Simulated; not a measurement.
# SVWN5/6-31G(d) (spherical functions) run of C4H8S2 (1,3-dithiane)

Aim: the electronic atomisation energy of C4H8S2 (1,3-dithiane) at SVWN5/6-31G* (spherical functions), from 4 runs. 

The results are computed with an electronic-structure code.

32 further runs of the same task are left out: 32 set aside as unsound or not needed. Runs told in other sessions of the task aren't counted.

**1. The molecule**

C4H8S2 has 14 atoms, charge 0, and is taken as a singlet. SMILES: `C1CSCSC1`. The shape is that of a PBE0-D4/def2-TZVP optimisation. The six-membered ring is boat-like, not the chair, which as a rule lies lower.

Bond lengths: C1–C2 1.526 Å, C2–S3 1.804 Å, S3–C4 1.813 Å, C4–S5 1.812 Å, C1–C6 1.526 Å, S5–C6 1.804 Å, C1–H7 1.095 Å, C1–H8 1.095 Å, C2–H9 1.091 Å, C2–H10 1.091 Å, C4–H11 1.091 Å, C4–H12 1.091 Å, C6–H13 1.091 Å, C6–H14 1.091 Å. Some angles: C1–C2–S3 112.3°, C2–C1–C6 113.1°, C2–S3–C4 99.3°, S3–C4–S5 115.0°, C4–S5–C6 99.3°, C1–C6–S5 112.3°, C1–C2–H9 111.3°, C1–C2–H10 111.2°, S3–C2–H9 106.0°, S3–C2–H10 108.3°.

**2. The energy at SVWN5/6-31G(d) (spherical functions)**

File input.yaml:

```yaml
crystal:
  periodic: [false, false, false]
  atoms:
    - symbol: C
      position_ang: [0.200700, 1.300440, 0.332340]
    - symbol: C
      position_ang: [-0.573850, 0.859700, -0.905910]
    - symbol: S
      position_ang: [0.162040, -0.585950, -1.695790]
    - symbol: C
      position_ang: [-0.284080, -1.847070, -0.472420]
    - symbol: S
      position_ang: [-0.446170, -1.239960, 1.227590]
    - symbol: C
      position_ang: [0.725270, 0.130620, 1.159440]
    - symbol: H
      position_ang: [-0.457220, 1.922660, 0.947630]
    - symbol: H
      position_ang: [1.051620, 1.921570, 0.034450]
    - symbol: H
      position_ang: [-0.586050, 1.643760, -1.664650]
    - symbol: H
      position_ang: [-1.610780, 0.626060, -0.660090]
    - symbol: H
      position_ang: [0.491120, -2.613000, -0.533970]
    - symbol: H
      position_ang: [-1.244620, -2.301280, -0.722250]
    - symbol: H
      position_ang: [0.903460, 0.426390, 2.194490]
    - symbol: H
      position_ang: [1.668560, -0.243920, 0.759150]
basis:
  gaussian:
    orbitals: 6-31G_st_-spherical.json
total_charge: 0
magnetization:
  spin_polarized: false
  initial_magnetization: 0
hamiltonian:
  xc: {name: SVWN5}
accuracy: high
output: {orbitals: {seedname: orbitals}}
```

The basis set 6-31G* is read from a file made from the Basis Set Exchange's data (not shown).

Command:

```bash
$ dft run input.yaml --threads 1 --pin off --max-ram 3480MiB --events-out events.jsonl --progress --plain --runs-dir runs
```

Log:

```text
Warning: RAYON_NUM_THREADS=1 ignored (pool sized by the plan → 1); use --threads N
Functional definition: SVWN5
  name "SVWN5"
  exchange = slater_x
  correlation = vwn5_c
2730 factors; integrals over basis functions are off by at most 4.1e-9 eV
mean field evaluation 1: about -25822.0622 eV, gradient 6.8e1 eV
mean field evaluation 2: about -25800.4222 eV, gradient 1.1e2 eV
mean field evaluation 4: about -25833.4130 eV, gradient 2.5e0 eV
mean field evaluation 8: about -25833.4128 eV, gradient 9.6e-2 eV
mean field evaluation 16: about -25833.4128 eV, gradient 8.9e-6 eV
mean field -25833.41281107 eV, -949.3604102906 hartree, gradient 2.6e-8 eV, S^2 0.000000; 0 other end points of the search recorded, 0 dependent functions left out
reference -25833.41281376 eV, -949.3604103895 hartree; 32, 32 occupied and 76, 76 virtual orbitals, 2730 factors
Total energy: -25833.41281376 eV, -949.3604103895 hartree
```

It took 9.9 s on 1 thread of Arm Neoverse V1, shared host; peak memory 0.35 GiB.

**3. The C atom at the same level**

File input.yaml:

```yaml
crystal:
  periodic: [false, false, false]
  atoms:
    - symbol: C
      position_ang: [0.000000, 0.000000, 0.000000]
basis:
  gaussian: {orbitals: 6-31G_st_-spherical.json}
magnetization: {spin_polarized: true, initial_magnetization: 2}
hamiltonian: {xc: {name: SVWN5}}
accuracy: high
```

The basis set 6-31G* is read from a file made from the Basis Set Exchange's data (not shown).

Run the same way, it converges to -37.45018 Eh (log not shown).

**4. The H atom, same level**

File in.yaml:

```yaml
crystal:
  periodic: [false, false, false]
  atoms:
    - {symbol: H, position_ang: [0.000000, 0.000000, 0.000000]}
basis:
  gaussian:
    orbitals: "6-31G*"
magnetization:
  spin_polarized: true
  initial_magnetization: 1
accuracy: high
hamiltonian:
  xc: {name: SVWN5}
```

Run the same way, it converges to -0.47604 Eh (log not shown).

**5. The S atom, same level**

File in.yaml:

```yaml
crystal:
  periodic: [false, false, false]
  atoms:
    - {symbol: S, position_ang: [0.000000, 0.000000, 0.000000]}
basis:
  gaussian:
    orbitals: 6-31G_st_-spherical.json
magnetization:
  spin_polarized: true
  initial_magnetization: 2
hamiltonian:
  xc: {name: SVWN5}
accuracy: high
```

The basis set 6-31G* is read from a file made from the Basis Set Exchange's data (not shown).

Run the same way, it converges to -396.69242 Eh (log not shown).

**6. Outcome**

Level: SVWN5/6-31G* (spherical functions).

| quantity | value |
| --- | --- |
| molecule: total energy | -949.36041 Eh |
| molecule: HOMO energy | -4.92 eV |
| molecule: LUMO energy | -0.59 eV |
| molecule: HOMO–LUMO gap | 4.32 eV |
| C atom: total energy | -37.45018 Eh |
| C atom: ⟨S²⟩ | 2.001 |
| H atom: total energy | -0.47604 Eh |
| H atom: ⟨S²⟩ | 0.750 |
| S atom: total energy | -396.69242 Eh |
| S atom: ⟨S²⟩ | 2.001 |
| electronic atomisation energy | 64.396 eV |

**Reading.** Taking the molecule apart into free atoms costs 64.40 eV (6213 kJ/mol), before zero-point energy and without spin-orbit coupling.
